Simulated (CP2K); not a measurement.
# C3H8OSi (SMILES C=CO[SiH2]C): PM3

What is the energy change on altering one bond length of C3H8OSi at PM3? 

The results are computed with CP2K 2026.2.

3 further runs of the same task are left out: 3 set aside as unsound or not needed.

## Step 1: The system as given

The species is C3H8OSi (13 atoms), meant as a singlet with charge 0. SMILES: `C=CO[SiH2]C`. Geometry: a rough force-field guess. This is one conformer, not always the lowest.

Bond lengths: C1–C2 1.319 Å, C2–O3 1.393 Å, O3–Si4 1.712 Å, Si4–C5 1.827 Å, C1–H6 1.123 Å, C1–H7 1.080 Å, C2–H8 1.129 Å, Si4–H9 1.491 Å, Si4–H10 1.433 Å, C5–H11 1.116 Å, C5–H12 1.082 Å, C5–H13 1.067 Å. Some angles: C1–C2–O3 122.3°, C2–O3–Si4 116.9°, O3–Si4–C5 112.7°, C1–C2–H8 120.2°, O3–C2–H8 117.6°, C2–C1–H6 118.7°, C2–C1–H7 123.2°, O3–Si4–H9 102.7°, O3–Si4–H10 109.9°, C5–Si4–H9 108.4°.

## Step 2: A single-point energy at PM3

qs.inp reads:

```
&FORCE_EVAL
    METHOD Quickstep
    &DFT
        CHARGE 0
        MULTIPLICITY 1
        &QS
            METHOD PM3
            EPS_DEFAULT 1.0E-10
            &SE
                &COULOMB
                    CUTOFF [angstrom] 50
                    RC_RANGE [angstrom] 0
                &END
                &EXCHANGE
                    CUTOFF [angstrom] 50
                    RC_RANGE [angstrom] 0
                &END
            &END
        &END
        &POISSON
            PERIODIC NONE
            POISSON_SOLVER ANALYTIC
        &END
        &SCF
            SCF_GUESS ATOMIC
            EPS_SCF 1.0E-07
            MAX_SCF 100
            ADDED_MOS 2
            &DIAGONALIZATION
                ALGORITHM STANDARD
            &END
            &MIXING
                METHOD DIRECT_P_MIXING
                ALPHA 0.4
            &END
        &END
        &PRINT
            &MOMENTS
                PERIODIC F
                REFERENCE COM
                MAX_MOMENT 1
            &END
            &MO ON
                ENERGIES T
                OCCUPATION_NUMBERS T
                NDIGITS 6
                &EACH
                    QS_SCF 0
                &END
                ADD_LAST NUMERIC
            &END
            &HIRSHFELD OFF
            &END
        &END
    &END
    &SUBSYS
        &CELL
            ABC [angstrom] 15.2 15 18.4
            PERIODIC NONE
        &END
        &COORD
            C     -0.699600    -0.261700     2.635300
            C     -0.096100    -0.301700     1.463200
            O     -0.769600    -0.638800     0.291200
            Si     0.151800    -0.669600    -1.151400
            C      0.406300     0.995300    -1.860500
            H     -1.813300    -0.401700     2.674000
            H     -0.206100     0.051600     3.543400
            H      1.010000    -0.089600     1.387400
            H     -0.717500    -1.448000    -2.079800
            H      1.372300    -1.388200    -0.935900
            H      1.010100     1.599000    -1.141500
            H     -0.510400     1.554900    -1.995500
            H      0.882500     0.963800    -2.815300
        &END
        &TOPOLOGY
            &CENTER_COORDINATES
            &END
        &END
    &END
&END
&GLOBAL
    PROJECT qs
    RUN_TYPE ENERGY
    PRINT_LEVEL MEDIUM
&END
```

Started as:

```bash
$ OMP_NUM_THREADS=1 cp2k.psmp -i qs.inp -o qs.out
```

The program printed:

```text
CP2K| version string:                                       CP2K version 2026.2
 CP2K| Input file name                                                    qs.inp

 GLOBAL| Basis set file name                                           BASIS_SET
 GLOBAL| Potential file name                                           POTENTIAL
 GLOBAL| Coordinate file name                                      __STD_INPUT__
 GLOBAL| Method name                                                        CP2K
 GLOBAL| Project name                                                         qs
 GLOBAL| Run type                                                         ENERGY
 GLOBAL| FFT library                                                       FFTW3
 GLOBAL| Diagonalization library                                       ScaLAPACK
 GLOBAL| Global print level                                               MEDIUM
 GLOBAL| Total number of message passing processes                             1
 GLOBAL| Number of threads for this process                                    1
 GLOBAL| CPU model name                                                  UNKNOWN

 CELL| Volume [angstrom^3]:                                          4195.200000
 CELL| Vector a [angstrom]:      15.200     0.000     0.000   |a| =    15.200000
 CELL| Vector b [angstrom]:       0.000    15.000     0.000   |b| =    15.000000
 CELL| Vector c [angstrom]:       0.000     0.000    18.400   |c| =    18.400000
 CELL| Angle (b,c), alpha [degree]:                                    90.000000
 CELL| Angle (a,c), beta  [degree]:                                    90.000000
 CELL| Angle (a,b), gamma [degree]:                                    90.000000
 CELL| Numerically orthorhombic:                                             YES
 CELL| Periodicity                                                          NONE

 GENERATE|  Preliminary Number of Bonds generated:                             0
 GENERATE|  Achieved consistency in connectivity generation.

                                   2008 - 2015

 SEMIEMPIRICAL|                             Coulomb Integral cutoff/taper values
 SEMIEMPIRICAL| Cutoff [a.u.]                                             94.486
 SEMIEMPIRICAL| Taper  [a.u.]                                             94.486
 SEMIEMPIRICAL| Range  [a.u.]                                              0.000

 SEMIEMPIRICAL|                            Exchange Integral cutoff/taper values
 SEMIEMPIRICAL| Cutoff [a.u.]                                             94.486
 SEMIEMPIRICAL| Taper  [a.u.]                                             94.486
 SEMIEMPIRICAL| Range  [a.u.]                                              0.000

 ATOMIC KIND INFORMATION

  1. Atomic kind: C                                     Number of atoms:       3

     Orbital Basis Set                                             Carbon_STO-6G

       Number of orbital shell sets:                                           2
       Number of orbital shells:                                               2
       Number of primitive Cartesian functions:                               12
       Number of Cartesian basis functions:                                    4
       Number of spherical basis functions:                                    4
       Norm type:                                                              2

     AE Potential information for                                         Carbon
       Gaussian exponent of the core charge distribution:               3.373250
       Electronic configuration (s p d ...):                       2   2   0   0

  2. Atomic kind: O                                     Number of atoms:       1

     Orbital Basis Set                                             Oxygen_STO-6G

       Number of orbital shell sets:                                           2
       Number of orbital shells:                                               2
       Number of primitive Cartesian functions:                               12
       Number of Cartesian basis functions:                                    4
       Number of spherical basis functions:                                    4
       Norm type:                                                              2

     AE Potential information for                                         Oxygen
       Gaussian exponent of the core charge distribution:               3.753049
       Electronic configuration (s p d ...):                       2   4   0   0

  3. Atomic kind: Si                                    Number of atoms:       1

     Orbital Basis Set                                            Silicon_STO-6G

       Number of orbital shell sets:                                           2
       Number of orbital shells:                                               2
       Number of primitive Cartesian functions:                               12
       Number of Cartesian basis functions:                                    4
       Number of spherical basis functions:                                    4
       Norm type:                                                              2

     AE Potential information for                                        Silicon
       Gaussian exponent of the core charge distribution:               1.623245
       Electronic configuration (s p d ...):                       2   2   0   0

  4. Atomic kind: H                                     Number of atoms:       8

     Orbital Basis Set                                           Hydrogen_STO-6G

       Number of orbital shell sets:                                           1
       Number of orbital shells:                                               1
       Number of primitive Cartesian functions:                                6
       Number of Cartesian basis functions:                                    1
       Number of spherical basis functions:                                    1
       Norm type:                                                              2

     AE Potential information for                                       Hydrogen
       Gaussian exponent of the core charge distribution:              12.500000
       Electronic configuration (s p d ...):                       1   0   0   0

 MOLECULE KIND INFORMATION

 All atoms are their own molecule, skipping detailed information

 TOTAL NUMBERS AND MAXIMUM NUMBERS

  Total number of            - Atomic kinds:                                   4
                             - Atoms:                                         13
                             - Shell sets:                                    18
                             - Shells:                                        18
                             - Primitive Cartesian functions:                108
                             - Cartesian basis functions:                     28
                             - Spherical basis functions:                     28

  Maximum angular momentum of the orbital basis functions:                     1

 MODULE QUICKSTEP: ATOMIC COORDINATES IN ANGSTROM

   Atom Kind Element         X             Y             Z       Z(eff)     Mass
      1    1 C     6      7.120900      7.162800     11.471250   4.0000  12.0107
      2    1 C     6      7.724400      7.122800     10.299150   4.0000  12.0107
      3    2 O     8      7.050900      6.785700      9.127150   6.0000  15.9994
      4    3 Si   14      7.972300      6.754900      7.684550   4.0000  28.0855
      5    1 C     6      8.226800      8.419800      6.975450   4.0000  12.0107
      6    4 H     1      6.007200      7.022800     11.509950   1.0000   1.0079
      7    4 H     1      7.614400      7.476100     12.379350   1.0000   1.0079
      8    4 H     1      8.830500      7.334900     10.223350   1.0000   1.0079
      9    4 H     1      7.103000      5.976500      6.756150   1.0000   1.0079
     10    4 H     1      9.192800      6.036300      7.900050   1.0000   1.0079
     11    4 H     1      8.830600      9.023500      7.694450   1.0000   1.0079
     12    4 H     1      7.310100      8.979400      6.840450   1.0000   1.0079
     13    4 H     1      8.703000      8.388300      6.020650   1.0000   1.0079

 SCF PARAMETERS         Density guess:                                    ATOMIC
                        --------------------------------------------------------
                        max_scf:                                             100
                        max_scf_history:                                       0
                        max_diis:                                              4
                        --------------------------------------------------------
                        eps_scf:                                        1.00E-07
                        eps_scf_history:                                0.00E+00
                        eps_diis:                                       1.00E-01
                        eps_eigval:                                     1.00E-05
                        --------------------------------------------------------
                        level_shift [a.u.]:                             0.000000
                        added MOs                                         2    0
                        --------------------------------------------------------
                        Mixing method:                           DIRECT_P_MIXING
                        --------------------------------------------------------
                        No outer SCF

 PW_GRID| Information for grid number                                          1
 PW_GRID| Cutoff [a.u.]                                                      1.0
 PW_GRID| spherical cutoff:                                                   NO
 PW_GRID|   Bounds   1             -7       7                Points:          15
 PW_GRID|   Bounds   2             -7       7                Points:          15
 PW_GRID|   Bounds   3             -7       7                Points:          15
 PW_GRID| Volume element (a.u.^3)   8.388         Volume (a.u.^3)     28310.6132
 PW_GRID| Grid span                                                    FULLSPACE

 POISSON| Solver                                                        ANALYTIC
 POISSON| Periodicity                                                       NONE

 Extrapolation method: initial_guess

 Number of electrons:                                                         30
 Number of occupied orbitals:                                                 15
 Number of molecular orbitals:                                                17

 Number of orbital functions:                                                 28
 Number of independent orbital functions:                                     28

 SCF WAVEFUNCTION OPTIMIZATION

  Step     Update method      Time    Convergence         Total energy    Change
  ------------------------------------------------------------------------------
     1 P_Mix/Diag. 0.40E+00    0.0     0.92116665       -23.2723796456 -2.33E+01
     2 P_Mix/Diag. 0.40E+00    0.0     0.53694786       -25.8020080646 -2.53E+00
     3 P_Mix/Diag. 0.40E+00    0.0     0.31775901       -27.6871546473 -1.89E+00
     4 P_Mix/Diag. 0.40E+00    0.0     0.18950989       -28.9554995896 -1.27E+00
     5 P_Mix/Diag. 0.40E+00    0.0     0.11374559       -29.7675863341 -8.12E-01
     6 P_Mix/Diag. 0.40E+00    0.0     0.07151657       -30.2739430173 -5.06E-01
     7 DIIS/Diag.  0.39E-02    0.0     0.06689427       -30.5849839281 -3.11E-01
     8 DIIS/Diag.  0.67E-03    0.0     0.00275402       -31.0634151971 -4.78E-01
     9 DIIS/Diag.  0.94E-03    0.0     0.00497387       -31.0634016260  1.36E-05
    10 DIIS/Diag.  0.20E-02    0.0     0.01040871       -31.0633621538  3.95E-05
    11 DIIS/Diag.  0.96E-03    0.0     0.00345557       -31.0634096317 -4.75E-05
    12 DIIS/Diag.  0.60E-04    0.0     0.00016658       -31.0634211672 -1.15E-05
    13 DIIS/Diag.  0.28E-04    0.0     0.00011692       -31.0634212474 -8.03E-08
    14 DIIS/Diag.  0.47E-05    0.0     0.00001375       -31.0634212674 -2.00E-08
    15 DIIS/Diag.  0.17E-05    0.0     0.00000820       -31.0634212680 -5.62E-10
    16 DIIS/Diag.  0.72E-06    0.0     0.00000248       -31.0634212680 -5.62E-11
    17 DIIS/Diag.  0.36E-06    0.0     0.00000072       -31.0634212680 -7.77E-12
    18 DIIS/Diag.  0.25E-06    0.0     0.00000027       -31.0634212680 -1.15E-12
    19 DIIS/Diag.  0.21E-06    0.0     0.00000095       -31.0634212680 -3.27E-13
    20 DIIS/Diag.  0.92E-07    0.0     0.00000056       -31.0634212680 -6.82E-13
    21 DIIS/Diag.  0.14E-06    0.0     0.00000022       -31.0634212680  2.27E-13
    22 DIIS/Diag.  0.11E-06    0.0     0.00000014       -31.0634212680 -1.85E-13
    23 DIIS/Diag.  0.82E-07    0.0     0.00000012       -31.0634212680 -8.53E-14
    24 DIIS/Diag.  0.62E-07    0.0     0.00000006       -31.0634212680 -2.84E-14

  *** SCF run converged in    24 steps ***

  Core-core repulsion energy [eV]:                           2047.18745193137784
  Core Hamiltonian energy [eV]:                             -1292.92519422286409
  Two-electron integral energy [eV]:                        -3199.08187546234421
  Electronic energy [eV]:                                   -2892.46613195403643

  Total energy [eV]:                                         -845.27868002265836

  Atomic reference energy [eV]:                               842.99602146546920
  Heat of formation [kcal/mol]:                               -52.63936101256176

 MO| EIGENVALUES AND OCCUPATION NUMBERS
 MO|
 MO|  Index      Eigenvalue [a.u.]        Eigenvalue [eV]             Occupation
 MO|      1              -1.350029             -36.736144               2.000000
 MO|      2              -1.101731             -29.979614               2.000000
 MO|      3              -1.074288             -29.232856               2.000000
 MO|      4              -0.740769             -20.157346               2.000000
 MO|      5              -0.657176             -17.882662               2.000000
 MO|      6              -0.577968             -15.727313               2.000000
 MO|      7              -0.560990             -15.265326               2.000000
 MO|      8              -0.517602             -14.084679               2.000000
 MO|      9              -0.512379             -13.942545               2.000000
 MO|     10              -0.501509             -13.646754               2.000000
 MO|     11              -0.458258             -12.469841               2.000000
 MO|     12              -0.423429             -11.522086               2.000000
 MO|     13              -0.410201             -11.162129               2.000000
 MO|     14              -0.393869             -10.717725               2.000000
 MO|     15              -0.337253              -9.177109               2.000000
 MO|     16               0.026416               0.718825               0.000000
 MO|     17               0.043715               1.189558               0.000000
 MO| Sum:                                                              30.000000
 MO| E(Fermi):           -0.337253 a.u.         -9.177109 eV
 MO| Band gap:            0.363669 a.u.          9.895934 eV

 POPULATION ANALYSIS

  # Atom   Element   Kind        Atomic population                    Net charge
       1      C         1                 4.274139                     -0.274139
       2      C         1                 3.951410                      0.048590
       5      C         1                 4.304929                     -0.304929
       3      O         2                 6.361070                     -0.361070
       4      Si        3                 3.307338                      0.692662
       6      H         4                 0.903587                      0.096413
       7      H         4                 0.903784                      0.096216
       8      H         4                 0.923772                      0.076228
       9      H         4                 1.109176                     -0.109176
      10      H         4                 1.135985                     -0.135985
      11      H         4                 0.946663                      0.053337
      12      H         4                 0.939239                      0.060761
      13      H         4                 0.938910                      0.061090
 # Total charge                          30.000000                      0.000000

 SE_DIPOLE| Dipole type                                             non-periodic
 SE_DIPOLE| Moment [a.u.]          -0.62689082      -0.29601001       0.46296758
 SE_DIPOLE| Moment [Debye]         -1.59339738      -0.75238232       1.17674609
 SE_DIPOLE| Derivative [a.u.]       0.00000000       0.00000000       0.00000000

 ENERGY| Total FORCE_EVAL ( QS ) energy [hartree]            -31.063421268043939

 MEMORY| Estimated peak process memory [MiB]                                 138

 -------------------------------------------------------------------------------
 ----                             MULTIGRID INFO                            ----
 -------------------------------------------------------------------------------
 total grid count     :          1806              cutoff [a.u.]            1.00

 -------------------------------------------------------------------------------
 -                                                                             -
 -                                T I M I N G                                  -
 -                                                                             -
 -------------------------------------------------------------------------------
 SUBROUTINE                       CALLS  ASD         SELF TIME        TOTAL TIME
                                MAXIMUM       AVERAGE  MAXIMUM  AVERAGE  MAXIMUM
 CP2K                                 1  1.0    0.004    0.004    0.057    0.057
 qs_energies                          1  2.0    0.000    0.000    0.049    0.049
 scf_env_do_scf                       1  3.0    0.000    0.000    0.047    0.047
 scf_env_do_scf_inner_loop           24  4.0    0.002    0.002    0.047    0.047
 qs_scf_new_mos                      24  5.0    0.000    0.000    0.031    0.031
 calculate_dm_sparse                 24  6.0    0.000    0.000    0.018    0.018
 cp_dbcsr_plus_fm_fm_t               24  7.0    0.000    0.000    0.018    0.018
 dbcsr_multiply_generic              24  8.0    0.001    0.001    0.013    0.013
 qs_ks_update_qs_env                 24  5.0    0.000    0.000    0.010    0.010
 rebuild_ks_matrix                   24  6.0    0.000    0.000    0.010    0.010
 build_se_fock_matrix                24  7.0    0.000    0.000    0.009    0.009
 build_fock_matrix_coulomb           24  8.0    0.002    0.002    0.007    0.007
 make_m2s                            48  9.0    0.000    0.000    0.006    0.006
 qs_diis_b_step                      23  6.0    0.000    0.000    0.005    0.005
 dbcsr_complete_redistribute         72  8.3    0.003    0.003    0.005    0.005
 -------------------------------------------------------------------------------

 -------------------------------------------------------------------------------
```

It took 0.34 s on 1 thread of Arm Neoverse V1, shared host.

(Continued in part 2 of 2.)
